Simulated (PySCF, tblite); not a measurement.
# C5H11FGeO2: geometry, infrared bands and NMR shifts

Wanted: the infrared bands and NMR shifts of C5H11FGeO2 (`C[C@H](C(=O)O)[Ge]([CH3])([CH3])[F]`), by calculation.

The runs use tblite 0.8.0 and PySCF 2.14.0, with density-fitted response routines of our own; the level of theory stands in each step. All values are computed, except where a source is named. Atoms count from 0, in the outputs and in this text.

## (1) Starting geometry

20 atoms, charge 0, multiplicity 1; geometry from: force field or distance geometry start.

Bonds of the start (Å): C0–C1 1.51, C1–C2 1.50, C2–O3 1.25, C2–O4 1.40, C1–Ge5 1.95, Ge5–C6 1.95, Ge5–C7 1.95, Ge5–F8 1.76, C0–H9 1.10, C0–H10 1.11, C0–H11 1.12, C1–H12 1.12, O4–H13 1.00, C6–H14 1.12, C6–H15 1.11, C6–H16 1.10, C7–H17 1.11, C7–H18 1.10, C7–H19 1.11.

## (2) Geometry optimisation with GFN2-xTB

Job settings and geometry (Å):

```
{"job": {"kind": "relax", "xc": "GFN2-xTB", "basis": "xTB"}, "charge": 0, "multiplicity": 1}
C     -1.379100    -0.338100    -1.734000
C     -0.846800    -0.781800    -0.388900
C     -1.607600    -0.176800     0.752700
O     -2.013500    -0.887000     1.695100
O     -1.872900     1.193700     0.772900
Ge     1.044200    -0.322500    -0.216300
C      1.302800     1.606600    -0.335700
C      1.722300    -0.941600     1.506700
F      1.956900    -1.105800    -1.500300
H     -0.826600    -0.829500    -2.547700
H     -1.301300     0.763900    -1.852000
H     -2.461000    -0.624300    -1.824800
H     -0.927500    -1.892400    -0.311500
H     -2.377200     1.619400     1.528300
H      0.758300     2.109600     0.500800
H      2.381200     1.837900    -0.245700
H      0.912500     1.974200    -1.299500
H      1.159400    -0.447500     2.319600
H      2.795700    -0.705600     1.593300
H      1.575100    -2.041700     1.583900
```

Launch:

```
$ OMP_NUM_THREADS=1 python probes_run.py task.json out
```

One launch serves the whole session: the jobs run in the order shown.

Output:

```text
step      E/eV     max force
  0    -847.27039    3.494
  1    -847.44951    3.827
  2    -847.60067    1.022
  3    -847.66590    0.731
  4    -847.74886    0.782
  5    -847.78434    0.535
  6    -847.81235    0.457
  7    -847.82859    0.429
  8    -847.84293    0.327
  9    -847.85347    0.315
 10    -847.86220    0.240
 11    -847.86944    0.269
 12    -847.87669    0.266
 13    -847.88408    0.220
 14    -847.89072    0.187
 15    -847.89574    0.160
 16    -847.89924    0.132
 17    -847.90182    0.164
 18    -847.90409    0.164
 19    -847.90626    0.123
 20    -847.90820    0.114
 21    -847.90979    0.105
 22    -847.91096    0.088
 23    -847.91180    0.063
 24    -847.91245    0.068
 25    -847.91303    0.065
 26    -847.91353    0.063
 27    -847.91395    0.068
 28    -847.91436    0.068
 29    -847.91485    0.064
 30    -847.91546    0.080
 31    -847.91607    0.075
 32    -847.91654    0.045
 33    -847.91687    0.041
 34    -847.91715    0.052
 35    -847.91752    0.061
 36    -847.91793    0.061
 37    -847.91825    0.049
 38    -847.91844    0.032
 39    -847.91859    0.036
 40    -847.91879    0.042
 41    -847.91913    0.062
 42    -847.91965    0.083
 43    -847.92025    0.071
 44    -847.92076    0.044
 45    -847.92110    0.041
 46    -847.92138    0.052
 47    -847.92165    0.055
 48    -847.92185    0.033
 49    -847.92197    0.027
 50    -847.92206    0.023
 51    -847.92216    0.035
 52    -847.92226    0.032
 53    -847.92233    0.021
 54    -847.92238    0.018
 55    -847.92242    0.015
 56    -847.92247    0.018
 57    -847.92251    0.018
 58    -847.92256    0.016
 59    -847.92260    0.013
 60    -847.92265    0.018
 61    -847.92271    0.023
 62    -847.92279    0.022
 63    -847.92286    0.020
 64    -847.92293    0.020
 65    -847.92298    0.016
 66    -847.92303    0.017
 67    -847.92307    0.015
 68    -847.92312    0.014
 69    -847.92317    0.017
 70    -847.92322    0.020
 71    -847.92331    0.027
 72    -847.92346    0.033
 73    -847.92369    0.038
 74    -847.92396    0.035
 75    -847.92420    0.034
 76    -847.92433    0.034
 77    -847.92444    0.026
 78    -847.92456    0.023
 79    -847.92482    0.029
 80    -847.92492    0.031
 81    -847.92508    0.028
 82    -847.92521    0.025
 83    -847.92535    0.031
 84    -847.92539    0.038
 85    -847.92545    0.020
 86    -847.92550    0.019
 87    -847.92568    0.031
 88    -847.92591    0.043
 89    -847.92632    0.081
 90    -847.92667    0.057
 91    -847.92714    0.042
 92    -847.92739    0.056
 93    -847.92746    0.111
 94    -847.92787    0.047
 95    -847.92811    0.034
 96    -847.92841    0.030
 97    -847.92857    0.035
 98    -847.92886    0.059
 99    -847.92920    0.061
100    -847.92963    0.054
101    -847.92996    0.051
102    -847.93024    0.041
103    -847.93046    0.030
104    -847.93063    0.049
105    -847.93079    0.051
106    -847.93095    0.049
107    -847.93107    0.059
108    -847.93123    0.029
109    -847.93130    0.014
110    -847.93133    0.015
111    -847.93137    0.013
112    -847.93141    0.012
113    -847.93146    0.012
114    -847.93150    0.015
115    -847.93155    0.014
116    -847.93159    0.013
117    -847.93163    0.015
118    -847.93167    0.015
119    -847.93171    0.014
120    -847.93176    0.017
121    -847.93183    0.019
122    -847.93190    0.018
123    -847.93194    0.012
124    -847.93198    0.012
125    -847.93200    0.012
126    -847.93203    0.010
127    -847.93206    0.012
128    -847.93209    0.012
129    -847.93211    0.014
130    -847.93214    0.011
131    -847.93217    0.010
132    -847.93220    0.009
```

Along the way: (not every step is listed)

```
step  energy from step 0 (eV)  largest force (eV/Å)
   0                   0.0000                3.4936
   1                  -0.1791                3.8272
   2                  -0.3303                1.0224
   3                  -0.3955                0.7314
   4                  -0.4785                0.7819
   5                  -0.5140                0.5352
   6                  -0.5420                0.4567
   7                  -0.5582                0.4293
   8                  -0.5725                0.3274
  19                  -0.6359                0.1231
  30                  -0.6451                0.0798
  41                  -0.6487                0.0617
  52                  -0.6519                0.0324
  63                  -0.6525                0.0198
  74                  -0.6536                0.0347
  85                  -0.6551                0.0195
  96                  -0.6580                0.0305
 107                  -0.6607                0.0592
 118                  -0.6613                0.0150
 127                  -0.6617                0.0117
 128                  -0.6617                0.0121
 129                  -0.6617                0.0136
 130                  -0.6617                0.0107
 131                  -0.6618                0.0105
 132                  -0.6618                0.0087
```

Close pairs (by a distance rule), those that changed most:

```
  bond  before (Å)  after (Å)  change (Å)
C1–Ge5       1.954      2.041      +0.087
 C2–O4       1.396      1.342      -0.054
Ge5–C6       1.950      1.993      +0.043
 C2–O3       1.248      1.209      -0.039
C0–H11       1.123      1.089      -0.034
Ge5–C7       1.952      1.986      +0.033
O4–H13       1.003      0.970      -0.033
C6–H14       1.118      1.085      -0.032
```

The end geometry stands in the next job.

## (3) Harmonic vibrations with GFN2-xTB

Job settings and geometry (Å):

```
{"job": {"kind": "ir", "xc": "GFN2-xTB", "basis": "xTB"}, "charge": 0, "multiplicity": 1}
C     -1.452225    -0.246745    -1.720990
C     -0.950492    -0.727642    -0.371885
C     -1.619625    -0.149093     0.813152
O     -1.528767    -0.602638     1.930339
O     -2.274965     0.997440     0.573630
Ge     1.002587    -0.238895    -0.036359
C      1.410442     1.668221    -0.444955
C      1.771377    -1.071476     1.594423
F      1.799988    -1.117969    -1.378271
H     -0.825995    -0.662584    -2.508273
H     -1.416184     0.838519    -1.780658
H     -2.479995    -0.566495    -1.884345
H     -0.997811    -1.814854    -0.293731
H     -2.646720     1.336579     1.402607
H      0.754929     2.326291     0.116405
H      2.441578     1.889509    -0.185212
H      1.273156     1.848031    -1.507199
H      1.073114    -0.973165     2.418537
H      2.712256    -0.596615     1.856240
H      1.948205    -2.125741     1.403509
```

Output:

```text
mode    cm-1     km/mol
  1      18.1      3.61
  2      34.6      1.56
  3      67.8      0.02
  4      76.1      0.55
  5      96.7      6.34
  6     113.3      0.66
  7     138.3      0.54
  8     149.2      3.99
  9     167.0      8.63
 10     177.8     14.07
 11     200.6      1.06
 12     238.5     15.25
 13     256.6      3.15
 14     428.0     30.16
 15     448.5    145.55
 16     513.5      2.74
 17     530.3     43.27
 18     568.7     30.57
 19     578.6     61.91
 20     619.3     57.93
 21     717.2    115.80
 22     740.4     63.33
 23     753.9      3.53
 24     787.9     87.86
 25     797.8    151.24
 26     857.4     30.05
 27     981.5     29.87
 28    1027.5    186.10
 29    1100.4     44.81
 30    1117.0     47.61
 31    1155.6    109.42
 32    1245.6    141.41
 33    1289.9     15.11
 34    1293.7      7.71
 35    1298.1     51.01
 36    1406.7      4.58
 37    1430.3      2.73
 38    1432.5      1.52
 39    1437.4      1.90
 40    1442.0      6.05
 41    1482.6      4.92
 42    1489.3      8.94
 43    1742.2    453.34
 44    2960.6     13.79
 45    3016.8     34.41
 46    3021.8      3.76
 47    3022.4      7.76
 48    3023.6     10.35
 49    3027.7     10.13
 50    3030.4     15.37
 51    3035.2     14.28
 52    3036.0     22.41
 53    3047.1      6.12
 54    3452.3     33.07
```

Which atoms move in the most intense modes:

```
cm⁻¹  km/mol                                   atoms
 448   145.6              F8 47 %, Ge5 19 %, C1 15 %
 717   115.8                                 C2 52 %
 788    87.9   H17 31 %, H19 17 %, H14 14 %, C7 12 %
 798   151.2  H18 28 %, H19 16 %, H15 16 %, H16 14 %
1028   186.1              H12 35 %, O4 18 %, H9 16 %
1156   109.4             H13 30 %, H12 18 %, O4 17 %
1246   141.4             C2 41 %, H12 32 %, H13 14 %
1742   453.3                        C2 62 %, O3 34 %
```

## (4) NMR shieldings: PBE0/pcSseg-1

The job, as its differences from that of step 3:

```diff
@@ -1,2 +1,2 @@
-{"job": {"kind": "ir", "xc": "GFN2-xTB", "basis": "xTB"}, "charge": 0, "multiplicity": 1}
+{"job": {"kind": "nmr", "xc": "PBE0", "basis": "pcSseg-1"}, "charge": 0, "multiplicity": 1}
 C     -1.452225    -0.246745    -1.720990
```

With the program's defaults for keys left out, this is: GIAO PBE0/pcSseg-1 NMR shielding, non-relativistic, gas phase.

Output:

```text
coarse grid: 76168 points
cycle   1  E = -2523.2274886294  dE =  2.759e-01  |g| = 1.437e+00  |ddm| = 3.999e+00
cycle   2  E = -2522.7334965105  dE =  4.940e-01  |g| = 2.215e+00  |ddm| = 2.489e+00
cycle   3  E = -2523.4870241018  dE = -7.535e-01  |g| = 4.064e-01  |ddm| = 1.830e+00
cycle   4  E = -2523.5150084706  dE = -2.798e-02  |g| = 1.227e-01  |ddm| = 3.452e-01
cycle   5  E = -2523.5171671985  dE = -2.159e-03  |g| = 4.597e-02  |ddm| = 9.471e-02
cycle   6  E = -2523.5175376015  dE = -3.704e-04  |g| = 7.844e-03  |ddm| = 3.577e-02
cycle   7  E = -2523.5175473884  dE = -9.787e-06  |g| = 2.609e-03  |ddm| = 7.772e-03
final grid: 162192 points
cycle   8  E = -2523.5175912158  dE =  8.449e-07  |g| = 3.654e-03  |ddm| = 5.003e-03
cycle   9  E = -2523.5175885579  dE =  2.658e-06  |g| = 5.525e-03  |ddm| = 6.024e-03
cycle  10  E = -2523.5175933717  dE = -4.814e-06  |g| = 4.837e-04  |ddm| = 3.645e-03
cycle  11  E = -2523.5175934174  dE = -4.563e-08  |g| = 1.161e-04  |ddm| = 3.980e-04
cycle  12  E = -2523.5175934198  dE = -2.398e-09  |g| = 1.303e-05  |ddm| = 8.675e-05
cycle  13  E = -2523.5175934198  dE = -3.001e-11  |g| = 6.119e-06  |ddm| = 1.291e-05
converged SCF energy = -2523.5175934198

GIAO shielding tensors (ppm)
atom      isotropic    diamagn.    paramagn.     s11        s22        s33       span
  0 C      175.192     246.726     -71.534    167.977    171.709    185.890     17.913
  1 C      145.352     254.798    -109.446    127.329    145.428    163.299     35.969
  2 C        8.355     253.657    -245.302    -93.150     38.929     79.285    172.435
  3 O      -89.727     404.885    -494.612   -322.050   -203.795    256.664    578.713
  4 O      124.570     392.731    -268.161    -24.133    154.180    243.661    267.794
  5 Ge    1180.604    2756.827   -1576.223   1085.463   1207.539   1248.810    163.347
  6 C      185.333     254.217     -68.884    174.826    184.732    196.441     21.614
  7 C      183.077     253.983     -70.905    172.258    178.821    198.153     25.895
  8 F      376.678     478.180    -101.501    362.705    366.585    400.745     38.040
  9 H       30.159      30.235      -0.076     24.493     29.557     36.427     11.934
 10 H       30.105      31.117      -1.012     26.402     29.159     34.755      8.354
 11 H       30.107      28.624       1.482     25.238     27.005     38.076     12.838
 12 H       28.888      33.517      -4.628     25.163     28.435     33.067      7.904
 13 H       25.783      31.266      -5.483     19.745     23.218     34.385     14.640
 14 H       31.299      32.399      -1.100     25.900     29.404     38.593     12.693
 15 H       30.977      29.590       1.387     25.733     28.201     38.997     13.263
 16 H       30.726      31.074      -0.349     25.750     28.517     37.909     12.159
 17 H       30.469      32.164      -1.694     24.177     29.581     37.650     13.474
 18 H       31.076      29.669       1.407     25.744     28.496     38.987     13.243
 19 H       30.863      30.142       0.721     25.969     27.881     38.739     12.770
```

Run time: 71 s. Hardware: 1 thread of Arm Neoverse V1, shared host; peak memory 1.1 GiB.

The references, computed at this level on geometries of the same kind, shield at (ppm): ¹H TMS 31.72, ¹³C TMS 186.9, ¹⁹F CFCl3 170.9, ¹⁷O H2O 336.1, ⁷³Ge GeMe4 1331. Their shielding less the atom's gives the shift. The references are single molecules in the gas phase, so shifts against H2O, NH3, PH3, H3PO4 or CFCl3 are not on the usual liquid scales and can be off by tens of ppm. Atoms listed in one row are averaged.

```
        atoms                                          environment  σ (ppm)  δ (ppm)
           C2                               carboxylic acid carbon      8.4    178.6
           C1                 sp3 CH bonded to Ge, α to a carbonyl    145.4     41.6
           C0                                        methyl carbon    175.2     11.7
           C7                           methyl carbon bonded to Ge    183.1      3.8
           C6                           methyl carbon bonded to Ge    185.3      1.6
          H13                  hydrogen on an acid hydroxyl oxygen    25.78     5.93
          H12  hydrogen on an sp3 CH bonded to Ge, α to a carbonyl    28.89     2.83
 H9, H10, H11                          hydrogen on a methyl carbon    30.12     1.59
H17, H18, H19             hydrogen on a methyl carbon bonded to Ge    30.80     0.91
H14, H15, H16             hydrogen on a methyl carbon bonded to Ge    31.00     0.72
           O3                                      carbonyl oxygen    -89.7    425.8
           O4                                 acid hydroxyl oxygen    124.6    211.5
          Ge5                           germanium bonded to 3 C, F     1181      150
           F8                                fluorine bonded to Ge    376.7   -205.7
```

Charges from the same density, by scheme (e):

```
atoms  Mulliken    IAO  Hirshfeld  ESP fit
   C0     -0.18  -0.42      -0.12    -0.39
   C1     -0.60  -0.38      -0.10    -0.09
   C2      0.49   0.52       0.20     0.66
   O3     -0.43  -0.50      -0.28    -0.59
   O4     -0.37  -0.49      -0.16    -0.60
  Ge5      1.00   1.19       0.51     0.92
   C6     -0.55  -0.69      -0.20    -0.66
   C7     -0.54  -0.68      -0.20    -0.83
   F8     -0.52  -0.55      -0.28    -0.43
```

Mayer bond orders: C0–C1 1.01, C1–C2 0.94, C2–O3 1.90, C2–O4 1.13, C1–Ge5 0.80, Ge5–C6 0.99, Ge5–C7 1.02, Ge5–F8 0.77.

Orbitals, density, ELF and potential are computed afterwards from the orbital file.

Frontier orbitals at PBE0/pcSseg-1, with the share of their density that lies nearest to each atom:

```
orbital  energy (eV)                     lies on
   HOMO        -7.96    O3 48 %; C1 15 %; O4 7 %
   LUMO        -0.10  C2 36 %; O3 21 %; Ge5 12 %
```

ELF in a plane through or near 5 of the atoms.

Ten even steps from '0' (0.00) to '9' (0.99):
```
0000000000000000000000000000
0000000000000000000000000000
0000000000000000000000000000
0000000000015871000000000000
0000000488449997000000000000
0000001999969996000000000000
0000000799932641006730000000
0000000025666520038961000000
0000000001577410003320000000
0000254101333200000000000000
0001799622221001124530000000
0000698533200034466762000000
0000133378500264356552000000
0000001799702778752110000000
0000001799205844741000000000
0000000021003788741000000000
0000000000000233310000000000
0000000000000000000000000000
0000000000000000000000000000
0000000000000000000000000000
```
The map spans 11.8 Å across and 10.5 Å up, centred on the molecule. Atoms in the plane (x, y in Å): C2 (1.1, -1.3), O3 (0.5, -2.4), C6 (-0.9, 1.8), H15 (-1.9, 2.2), H16 (-0.3, 2.6).

log10 of the density (e/Å³) in the same plane.

Values, 10 rows by 14 columns:
```
-4.0 -4.0 -4.0 -4.0 -4.0 -4.0 -4.0 -4.0 -4.0 -4.0 -4.0 -4.0 -4.0 -4.0
-4.0 -4.0 -4.0 -4.0 -3.1 -2.6 -2.3 -2.5 -3.4 -4.0 -4.0 -4.0 -4.0 -4.0
-4.0 -4.0 -4.0 -2.8 -1.5 -1.0 -0.5 -0.9 -2.3 -3.4 -3.7 -4.0 -4.0 -4.0
-4.0 -4.0 -3.9 -2.3 -0.7  0.2  1.2 -0.6 -1.9 -1.7 -2.1 -3.2 -4.0 -4.0
-4.0 -4.0 -3.0 -2.3 -1.6 -0.6 -0.3 -1.1 -1.7 -1.1 -1.6 -2.7 -4.0 -4.0
-4.0 -3.2 -1.7 -0.9 -1.0 -1.0 -1.1 -1.1 -0.6 -0.3 -1.1 -2.5 -4.0 -4.0
-4.0 -3.3 -2.0 -1.1 -0.5 -0.9 -1.4 -0.3  1.3 -0.1 -1.1 -2.5 -4.0 -4.0
-4.0 -4.0 -3.0 -2.0 -1.2 -1.4 -0.8  0.9  0.2 -1.3 -2.4 -3.9 -4.0 -4.0
-4.0 -4.0 -4.0 -3.6 -3.2 -3.2 -2.0 -1.2 -1.4 -2.5 -4.0 -4.0 -4.0 -4.0
-4.0 -4.0 -4.0 -4.0 -4.0 -4.0 -4.0 -3.7 -3.8 -4.0 -4.0 -4.0 -4.0 -4.0
```
The map spans 11.8 Å across and 10.5 Å up, centred on the molecule. Atoms in the plane (x, y in Å): C2 (1.1, -1.3), O3 (0.5, -2.4), C6 (-0.9, 1.8), H15 (-1.9, 2.2), H16 (-0.3, 2.6).

On the surface of density 0.002 e/bohr³ the electrostatic potential runs from -1.55 V near F8 to 2.28 V near H13.

## (5) What came out

| quantity | value |
| --- | --- |
| strongest single infrared mode (GFN2-xTB) | 1742 cm⁻¹, 453 km/mol |
| zero-point energy (GFN2-xTB) | 94.5 kcal/mol |
| ¹³C shifts against TMS (PBE0/pcSseg-1) | 178.6, 41.6, 11.7, 3.8, 1.6 ppm |
| ¹H shifts against TMS (PBE0/pcSseg-1, means over atoms taken as alike) | 5.93, 2.83, 1.59, 0.91, 0.72 ppm |
| ¹⁷O shifts against H2O (PBE0/pcSseg-1) | 425.8, 211.5 ppm |
| ⁷³Ge shifts against GeMe4 (PBE0/pcSseg-1) | 150 ppm |
| ¹⁹F shifts against CFCl3 (PBE0/pcSseg-1) | -205.7 ppm |
| surface potential, least and greatest | -1.55 V and 2.28 V |

What this shows: Relaxing lowered the energy by 0.662 eV in 132 steps; the close pair that moved most is C1–Ge5, from 1.954 to 2.041 Å. All 54 modes are real, so the xTB geometry is a minimum. The strongest single mode, at 1742 cm⁻¹, moves mainly C2 and O3. Unscaled tight-binding wavenumbers are off by several per cent, some by more. Its intensities can rank the bands wrongly. C2 (carboxylic acid carbon) lies farthest downfield among carbon, at 178.6 ppm; it is a carbonyl in resonance with an O or N lone pair, the region of acids, esters and amides. At PBE0/pcSseg-1: The widest tensor belongs to O3: span 579 ppm, with a paramagnetic part of -495 ppm. Spin-orbit coupling is left out, which matters for shieldings and couplings at and beside the heavy atoms.
